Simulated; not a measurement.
# NiRu2: a trial structure relaxed

Where does NiRu2 go from the start given, cubic Laves (C15) type (Fd-3m, No. 227)?

Program: an electronic-structure code. Level of theory: DFT r2SCAN, scalar-relativistic, plane waves, PAW. These are calculated values, not measurements.

### 1 The starting structure

It takes space group Fd-3m (No. 227, cubic). Conventional cell: a = 6.602 Å, b = 6.602 Å, c = 6.602 Å, α = 90.00°, β = 90.00°, γ = 90.00°. Around Ni (site symmetry -43m) lie 12 Ru at 2.74 Å and 4 Ni at 2.86 Å. Ru (site symmetry -3m) is surrounded by 6 Ru at 2.33 Å.

Structure file:

```cif
data_structure
_symmetry_space_group_name_H-M 'Fd-3m:1'
_symmetry_Int_Tables_number 227
_cell_length_a 6.6022
_cell_length_b 6.6022
_cell_length_c 6.6022
_cell_angle_alpha 90.000
_cell_angle_beta 90.000
_cell_angle_gamma 90.000
_cell_volume 287.78
loop_
_atom_site_label
_atom_site_type_symbol
_atom_site_symmetry_multiplicity
_atom_site_Wyckoff_symbol
_atom_site_fract_x
_atom_site_fract_y
_atom_site_fract_z
_atom_site_occupancy
Ni1 Ni 8 b 0.00000 0.00000 0.50000 1
Ru1 Ru 16 c 0.12500 0.12500 0.12500 1
```

### 2 Probe: one point at the start

input.yaml

```yaml
crystal:
  lattice:
    - [0.0, 3.3011051372, 3.3011051372]
    - [3.3011051372, 0.0, 3.3011051372]
    - [3.3011051372, 3.3011051372, 0.0]
  atoms:
    - { symbol: Ni, position: [0.0, 0.0, 0.0], spin: 2.0 }
    - { symbol: Ni, position: [0.25, 0.25, 0.25], spin: 2.0 }
    - { symbol: Ru, position: [0.625, 0.625, 0.625] }
    - { symbol: Ru, position: [0.125, 0.625, 0.625] }
    - { symbol: Ru, position: [0.625, 0.625, 0.125] }
    - { symbol: Ru, position: [0.625, 0.125, 0.625] }
basis:
  ecutwfc: 500
kpoints:
  mp_grid: { grid: [6, 6, 6] }
hamiltonian:
  xc: r2scan
scf:
  occupations: { method: gaussian, width: 0.1 }
  lower_state_search: "off"
output:
  forces: true
  stress: true
  eigenvalues: true
  populations: true
magnetization:
  spin_polarized: true
```

On the command line:

```
dft run input.yaml --threads 1 --pin off --max-ram 2560MiB --backend cpu --events-out ev --progress --plain --runs-dir out
```

What it wrote (excerpt; [...] marks lines left out):

```text
Warning: RAYON_NUM_THREADS=1 ignored (pool sized by the plan → 1); use --threads N
[...]
Pseudopotentials: kind: paw
Pseudopotential: Ni, paw, valence charge 18, recommended cutoff 500 eV (meta_gga), Ni.paw
Pseudopotential: Ru, paw, valence charge 16, recommended cutoff 500 eV (meta_gga), Ru.paw
Functional definition: r2SCAN
[...]
Crystal: 6 atoms, lattice volume = 71.946 Å³
Basis set: ecut = 500 eV, 1837 PW (Γ), exchange–correlation on 144×144×144 points (64 copies of the dense FFT grid, shifted against one another)
Bands: 63, of which v1, the nominal top of the filled ones, is band 50 counted from 1 (49 counted from 0)
Symmetry: 48 space group operations
[...]
  atom   3  Ru     0.00000000    -0.00000000     0.00000000
  atom   4  Ru     0.00000000    -0.00000000     0.00000000
  atom   5  Ru     0.00000000    -0.00000000     0.00000000
  atom   6  Ru     0.00000000    -0.00000000     0.00000000
[...]
--- Stress (GPa, compression-positive) ---
       60.237975       0.000000       0.000000
        0.000000      60.237975      -0.000000
        0.000000      -0.000000      60.237975
  P = ⅓ Tr σ = 60.2380 GPa (602.380 kbar)
--- Band table (eV; the first three rows and the last of 32) ---
[...]
--- Löwdin populations: 6 sites ---
  site symbol       q [e]    m [muB]
     0     Ni     17.5176     0.7230
     1     Ni     17.5176     0.7230
     2     Ru     16.0796     0.7594
     3     Ru     16.0796     0.7594
     4     Ru     16.0796     0.7594
     5     Ru     16.0796     0.7594
  spilling = 0.006463 (of n_electrons = 100.000000)
```

Run time: 22 s. Hardware: 1 thread of Intel Xeon 6975P-C (Granite Rapids), shared host; peak memory 0.7 GiB.

Per atom:

```
atom  moment in the atom's sphere (μB)  Löwdin electrons
 Ni1                              0.77             17.52
 Ni2                              0.77             17.52
 Ru3                              0.67             16.08
 Ru4                              0.67             16.08
 Ru5                              0.67             16.08
 Ru6                              0.67             16.08
```

The Löwdin counts miss 0.65 of the 100 electrons, which the atomic orbitals do not span, so they are no charges.

The probe gives pressure 60.2 GPa, largest force 0.00 eV/Å, gap on this mesh none (metal). With stress or forces this large, a rough relaxation on a coarse mesh goes ahead of the careful one.

[end of part 1 of 3]
